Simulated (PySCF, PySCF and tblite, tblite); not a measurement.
**C6H13N: a path driven as ring inversion, and NMR exchange**

How fast is ring inversion in C6H13N (`CN1CCCCC1`), and when do the exchanging lines merge?

Programs: PySCF 2.14.0 with density-fitted response routines of our own, and tblite 0.8.0. All values are computed, except where a source is named. Atoms count from 0 throughout.

## Step 1: The starting structure

20 atoms, charge 0, multiplicity 1; geometry from: force field or distance geometry start.

Bonds of the start (Å): C0–H7 1.10, C0–H8 1.09, C0–H9 1.10, C0–N1 1.48, C2–C3 1.54, C2–H10 1.09, C2–H11 1.10, C3–C4 1.52, C3–H12 1.11, C3–H13 1.09, C4–C5 1.53, C4–H14 1.10, C4–H15 1.10, C5–C6 1.53, C5–H16 1.10, C5–H17 1.09, C6–H18 1.11, C6–H19 1.09, N1–C2 1.47, N1–C6 1.47.

## Step 2: GFN2-xTB relaxation, start minimum

Job settings and geometry (Å):

```
{"job": {"xc": "GFN2-xTB", "basis": "xTB", "kind": "relax"}, "charge": 0, "multiplicity": 1}
C      2.386800    -0.291500     0.066200
N      0.980300    -0.118900    -0.357200
C      0.175700    -1.244100     0.147500
C     -1.284600    -1.101500    -0.332200
C     -1.883300     0.227800     0.101300
C     -0.986600     1.376500    -0.351000
C      0.459700     1.169700     0.116500
H      3.005300     0.521500    -0.336400
H      2.792100    -1.230400    -0.322200
H      2.484400    -0.292400     1.162000
H      0.560800    -2.190200    -0.240400
H      0.192100    -1.297000     1.242200
H     -1.887700    -1.925900     0.102200
H     -1.323300    -1.204600    -1.418900
H     -2.884800     0.355300    -0.337200
H     -2.000600     0.255500     1.196700
H     -1.364800     2.326300     0.053100
H     -1.005100     1.452800    -1.442600
H      0.502400     1.235900     1.221400
H      1.076100     1.985700    -0.274000
```

Started as:

```bash
OMP_NUM_THREADS=1 python ens_run.py task.json out
```

This one command runs the whole study; its stages follow in the order run.

The program printed:

```text
step      E/eV     max force
  0    -609.79324    0.929
  1    -609.82423    0.313
  2    -609.83434    0.277
  3    -609.84718    0.320
  4    -609.85465    0.262
  5    -609.86056    0.131
  6    -609.86359    0.104
  7    -609.86525    0.086
  8    -609.86626    0.074
  9    -609.86724    0.070
 10    -609.86840    0.086
 11    -609.86981    0.120
 12    -609.87127    0.119
 13    -609.87249    0.069
 14    -609.87338    0.071
 15    -609.87417    0.092
 16    -609.87506    0.130
 17    -609.87602    0.126
 18    -609.87685    0.074
 19    -609.87740    0.060
 20    -609.87775    0.066
 21    -609.87802    0.058
 22    -609.87825    0.040
 23    -609.87841    0.025
 24    -609.87851    0.022
 25    -609.87857    0.028
 26    -609.87863    0.025
 27    -609.87867    0.016
 28    -609.87871    0.013
 29    -609.87873    0.015
 30    -609.87876    0.014
 31    -609.87878    0.009
 32    -609.87880    0.010
 33    -609.87882    0.011
 34    -609.87885    0.014
 35    -609.87888    0.015
 36    -609.87894    0.019
 37    -609.87903    0.020
 38    -609.87911    0.020
 39    -609.87918    0.019
 40    -609.87921    0.013
 41    -609.87924    0.010
 42    -609.87925    0.009
 43    -609.87927    0.009
 44    -609.87928    0.009
 45    -609.87929    0.006
 46    -609.87929    0.009
 47    -609.87930    0.010
 48    -609.87931    0.007
 49    -609.87932    0.006
 50    -609.87932    0.006
 51    -609.87933    0.005
 52    -609.87933    0.005
 53    -609.87934    0.004
 54    -609.87934    0.002
```

It took 0.21 s on 1 thread of Intel Xeon 6975P-C, shared host.

The energy fell by 0.086 eV, and the atoms moved 0.07 Å (root mean square).

## Step 3: Relaxed scan, ring torsion 5 driven

Job settings and geometry (Å):

```
{"job": {"xc": "GFN2-xTB", "basis": "xTB", "coordinate": [["t", [5, 6, 1, 2], 1.0]], "kind": "drive"}, "charge": 0, "multiplicity": 1}
C      2.358013    -0.286737     0.031197
N      0.964407    -0.120143    -0.312205
C      0.154553    -1.218406     0.181862
C     -1.274161    -1.096327    -0.337978
C     -1.879120     0.230564     0.105927
C     -0.974157     1.364645    -0.361611
C      0.443360     1.149806     0.158794
H      2.933230     0.530168    -0.402956
H      2.719080    -1.225978    -0.386102
H      2.532953    -0.297613     1.119982
H      0.597653    -2.153580    -0.171189
H      0.143015    -1.243373     1.288879
H     -1.869457    -1.933926     0.030247
H     -1.254602    -1.138430    -1.428016
H     -2.882621     0.348989    -0.307078
H     -1.957740     0.250635     1.196056
H     -1.349753     2.327564    -0.010600
H     -0.947924     1.380514    -1.452178
H      0.440843     1.198083     1.265089
H      1.097281     1.944226    -0.211156
```

The program printed:

```text
point  coordinate     E/eV
  0    -48.800     -609.83131
  1    -35.400     -609.72283
  2    -21.800     -609.59722
  3     -7.800     -609.48329
  4      6.500     -609.41046
  5     21.100     -609.52995
  6     34.200     -609.64048
  7     47.400     -609.60247
  8     61.700     -609.61094
```

Run time: 1.9 s. Hardware: 1 thread of Intel Xeon 6975P-C, shared host.

The highest point is number 4, 9.7 kcal/mol above the first.

## Step 4: Relaxed scan, ring torsion 2 driven

Job settings and geometry (Å):

```
{"job": {"xc": "GFN2-xTB", "basis": "xTB", "coordinate": [["t", [2, 3, 4, 5], 1.0]], "kind": "drive"}, "charge": 0, "multiplicity": 1}
C      1.788894    -0.061941     0.971246
N      1.161694    -0.244527    -0.318606
C      0.263426    -1.392715    -0.401310
C     -1.226265    -1.018281    -0.454567
C     -1.495378     0.188643     0.438551
C     -0.709796     1.405987    -0.068383
C      0.545181     0.953795    -0.842481
H      2.480206     0.777857     0.903491
H      2.364153    -0.956380     1.210948
H      1.089796     0.132786     1.797171
H      0.524579    -1.961240    -1.303818
H      0.445534    -2.039369     0.459949
H     -1.824385    -1.871981    -0.131820
H     -1.518241    -0.776998    -1.478384
H     -2.563837     0.411679     0.459667
H     -1.194737    -0.057185     1.459802
H     -0.423566     2.038006     0.773754
H     -1.331786     2.007015    -0.733733
H      1.291216     1.752204    -0.846494
H      0.280051     0.744072    -1.882330
```

The program printed:

```text
point  coordinate     E/eV
  0     49.900     -609.57818
  1     37.000     -609.50508
  2     23.600     -609.43404
  3      9.900     -609.43011
  4     -3.800     -609.47018
  5    -17.500     -609.57544
  6    -30.600     -609.70398
  7    -43.300     -609.81179
  8    -55.500     -609.85482
```

It took 1.3 s on 1 thread of Intel Xeon 6975P-C, shared host.

The highest point is number 3, 3.4 kcal/mol above the first.

## Step 5: Nudged elastic band, leg 1

Job settings and geometry (Å):

```
{"job": {"xc": "GFN2-xTB", "basis": "xTB", "kind": "neb"}, "charge": 0, "multiplicity": 1}
C      2.358013    -0.286737     0.031197
N      0.964407    -0.120143    -0.312205
C      0.154553    -1.218406     0.181862
C     -1.274161    -1.096327    -0.337978
C     -1.879120     0.230564     0.105927
C     -0.974157     1.364645    -0.361611
C      0.443360     1.149806     0.158794
H      2.933230     0.530168    -0.402956
H      2.719080    -1.225978    -0.386102
H      2.532953    -0.297613     1.119982
H      0.597653    -2.153580    -0.171189
H      0.143015    -1.243373     1.288879
H     -1.869457    -1.933926     0.030247
H     -1.254602    -1.138430    -1.428016
H     -2.882621     0.348989    -0.307078
H     -1.957740     0.250635     1.196056
H     -1.349753     2.327564    -0.010600
H     -0.947924     1.380514    -1.452178
H      0.440843     1.198083     1.265089
H      1.097281     1.944226    -0.211156
```

The program printed:

```text
image   E - E0 / eV
  0       0.0000
  1       0.1115
  2       0.3513
  3       0.4774
  4       0.3853
  5       0.2939
  6       0.2349
```

Wall time 1 s (1 thread of Intel Xeon 6975P-C, shared host); peak memory 0.2 GiB.

The highest point is number 3, 11.0 kcal/mol above the first.

## Step 6: Saddle search, leg 1

Job settings and geometry (Å):

```
{"job": {"xc": "GFN2-xTB", "basis": "xTB", "kind": "saddle"}, "charge": 0, "multiplicity": 1}
C      2.183875    -0.243423     0.610550
N      1.073915    -0.184305    -0.310788
C      0.191591    -1.326999    -0.130729
C     -1.257727    -1.043372    -0.490111
C     -1.714047     0.149228     0.336338
C     -0.993050     1.385469    -0.184408
C      0.512641     1.157134    -0.459559
H      2.910908     0.528559     0.362455
H      2.672278    -1.213152     0.511108
H      1.878658    -0.117367     1.663827
H      0.583609    -2.148855    -0.745816
H      0.214108    -1.663974     0.920335
H     -1.857549    -1.929145    -0.274183
H     -1.349722    -0.814545    -1.552662
H     -2.793419     0.296913     0.264469
H     -1.468830    -0.024308     1.387161
H     -1.115541     2.209027     0.521225
H     -1.472348     1.685344    -1.118311
H      1.086240     1.830257     0.183841
H      0.714408     1.467513    -1.494742
```

The program printed:

```text
step      E/eV     max force
  0    -609.40194   0.0228
  1    -609.40532   0.0559
  2    -609.40348   0.0122
  3    -609.40530   0.0184
  4    -609.40690   0.0226
  5    -609.40832   0.0236
  6    -609.40961   0.0130
  7    -609.41103   0.0393
  8    -609.41027   0.0057
  9    -609.41111   0.0137
 10    -609.41189   0.0157
 11    -609.41264   0.0086
 12    -609.41358   0.0257
 13    -609.41305   0.0042
 14    -609.41359   0.0095
 15    -609.41411   0.0106
 16    -609.41464   0.0068
 17    -609.41533   0.0164
 18    -609.41603   0.0195
 19    -609.41673   0.0195
 20    -609.41743   0.0195
 21    -609.41813   0.0104
 22    -609.41902   0.0328
 23    -609.41852   0.0046
 24    -609.41905   0.0112
 25    -609.41957   0.0134
 26    -609.42009   0.0071
 27    -609.42076   0.0215
 28    -609.42141   0.0246
 29    -609.42203   0.0247
 30    -609.42258   0.0247
 31    -609.42326   0.0262
 32    -609.42368   0.0501
 33    -609.42405   0.0387
 34    -609.42426   0.0206
 35    -609.42438   0.0150
 36    -609.42446   0.0079
 37    -609.42447   0.0046
 38    -609.42447   0.0014
lowest wavenumbers (cm-1): -217.7 29.3 212.9 255.3 324.0 371.9
```

Run time: 6.3 s. Hardware: 1 thread of Intel Xeon 6975P-C, shared host; peak memory 0.2 GiB.

Point group C1; 1 imaginary mode, 218i cm⁻¹, carried by C5, H16, H17, C6. Steps downhill from it reached both ends.

## Step 7: Nudged elastic band, leg 2

Job settings and geometry (Å):

```
{"job": {"xc": "GFN2-xTB", "basis": "xTB", "kind": "neb"}, "charge": 0, "multiplicity": 1}
C      2.242590    -0.097222     0.478598
N      1.083808    -0.210018    -0.375824
C      0.182807    -1.252772     0.095345
C     -1.197364    -1.093801    -0.527442
C     -1.868317     0.185797    -0.012023
C     -0.814078     1.258198     0.289923
C      0.400523     1.056087    -0.616905
H      2.942705     0.616018     0.045910
H      2.731778    -1.069880     0.532343
H      2.000900     0.222374     1.506040
H      0.618817    -2.218106    -0.185041
H      0.083186    -1.239915     1.195717
H     -1.810241    -1.964080    -0.288906
H     -1.083530    -1.052896    -1.611097
H     -2.570945     0.553135    -0.761825
H     -2.437540    -0.031077     0.894074
H     -0.490683     1.187564     1.330844
H     -1.228229     2.256319     0.141952
H      1.114464     1.871121    -0.482914
H      0.072214     1.072769    -1.662800
```

The program printed:

```text
image   E - E0 / eV
  0       0.0000
  1       0.0112
  2       0.0356
  3       0.0647
  4       0.0733
  5       0.0443
  6       0.0291
```

Run time: 0.88 s. Hardware: 1 thread of Intel Xeon 6975P-C, shared host; peak memory 0.2 GiB.

The highest point is number 4, 1.7 kcal/mol above the first.

## Step 8: Saddle search, leg 2

Job settings and geometry (Å):

```
{"job": {"xc": "GFN2-xTB", "basis": "xTB", "kind": "saddle"}, "charge": 0, "multiplicity": 1}
C      1.935677    -0.029048     0.842996
N      1.164838    -0.237537    -0.363285
C      0.261464    -1.385870    -0.267585
C     -1.213996    -1.044370    -0.496909
C     -1.651904     0.191806     0.291296
C     -0.680101     1.369245     0.090046
C      0.485104     0.957634    -0.818687
H      2.577827     0.840408     0.707855
H      2.568800    -0.900272     1.011173
H      1.322178     0.128732     1.743216
H      0.574596    -2.128026    -1.014776
H      0.367525    -1.846919     0.719698
H     -1.818370    -1.902455    -0.195214
H     -1.393428    -0.877318    -1.559732
H     -2.653550     0.475308    -0.037022
H     -1.719851    -0.061983     1.351556
H     -0.274265     1.689175     1.051512
H     -1.191027     2.227413    -0.347584
H      1.217568     1.766159    -0.877084
H      0.120913     0.767916    -1.831469
```

The program printed:

```text
step      E/eV     max force
  0    -609.57111   0.0541
  1    -609.58359   0.0737
  2    -609.58856   0.1166
  3    -609.59006   0.0353
  4    -609.59005   0.0281
  5    -609.59011   0.0078
  6    -609.59012   0.0000
lowest wavenumbers (cm-1): -78.3 168.9 215.6 285.2 370.1 426.5
```

Run time: 2 s. Hardware: 1 thread of Intel Xeon 6975P-C, shared host; peak memory 0.2 GiB.

Point group C1; 1 imaginary mode, 78i cm⁻¹, carried by C4, C0, C2. Steps downhill from it reached both ends.

## Step 9: Nudged elastic band, leg 3

Job settings and geometry (Å):

```
{"job": {"xc": "GFN2-xTB", "basis": "xTB", "kind": "neb"}, "charge": 0, "multiplicity": 1}
C      1.788894    -0.061941     0.971246
N      1.161694    -0.244527    -0.318606
C      0.263426    -1.392715    -0.401310
C     -1.226265    -1.018281    -0.454567
C     -1.495378     0.188643     0.438551
C     -0.709796     1.405987    -0.068383
C      0.545181     0.953795    -0.842481
H      2.480206     0.777857     0.903491
H      2.364153    -0.956380     1.210948
H      1.089796     0.132786     1.797171
H      0.524579    -1.961240    -1.303818
H      0.445534    -2.039369     0.459949
H     -1.824385    -1.871981    -0.131820
H     -1.518241    -0.776998    -1.478384
H     -2.563837     0.411679     0.459667
H     -1.194737    -0.057185     1.459802
H     -0.423566     2.038006     0.773754
H     -1.331786     2.007015    -0.733733
H      1.291216     1.752204    -0.846494
H      0.280051     0.744072    -1.882330
```

The program printed:

```text
image   E - E0 / eV
  0       0.0000
  1       0.1047
  2       0.2090
  3       0.1815
  4       0.0282
  5      -0.1602
  6      -0.2401
```

Wall time 0.54 s (1 thread of Intel Xeon 6975P-C, shared host); peak memory 0.2 GiB.

The highest point is number 2, 4.8 kcal/mol above the first.

## Step 10: Saddle search, leg 3

Job settings and geometry (Å):

```
{"job": {"xc": "GFN2-xTB", "basis": "xTB", "kind": "saddle"}, "charge": 0, "multiplicity": 1}
C      1.763383    -0.087799     0.965726
N      1.212135    -0.223124    -0.365346
C      0.326780    -1.356159    -0.531075
C     -1.171839    -1.138241    -0.183824
C     -1.621425     0.283648     0.231589
C     -0.603966     1.419992     0.022380
C      0.573100     0.981739    -0.849745
H      2.403759     0.793729     0.986701
H      2.378497    -0.961355     1.181361
H      1.007594     0.006290     1.756548
H      0.392044    -1.649022    -1.585653
H      0.729650    -2.183293     0.056898
H     -1.452633    -1.825685     0.615634
H     -1.746108    -1.435426    -1.063031
H     -2.534241     0.517871    -0.319365
H     -1.894469     0.267986     1.288741
H     -0.222360     1.747561     0.991523
H     -1.083612     2.284641    -0.439043
H      1.321918     1.777251    -0.895370
H      0.221793     0.779397    -1.864650
```

The program printed:

```text
step      E/eV     max force
  0    -609.40638   0.0551
  1    -609.41630   0.0534
  2    -609.42185   0.0753
  3    -609.42650   0.0600
  4    -609.42923   0.0978
  5    -609.43095   0.0999
  6    -609.43265   0.0453
  7    -609.43298   0.0229
  8    -609.43319   0.0166
  9    -609.43329   0.0117
 10    -609.43335   0.0122
 11    -609.43339   0.0059
 12    -609.43340   0.0032
lowest wavenumbers (cm-1): -194.5 26.9 185.9 205.1 369.8 431.5
```

Wall time 2.6 s (1 thread of Intel Xeon 6975P-C, shared host); peak memory 0.2 GiB.

Point group Cs; 1 imaginary mode, 194i cm⁻¹, carried by C4, H15, H14, C3. Steps downhill from it reached both ends.

[end of part 1 of 3]
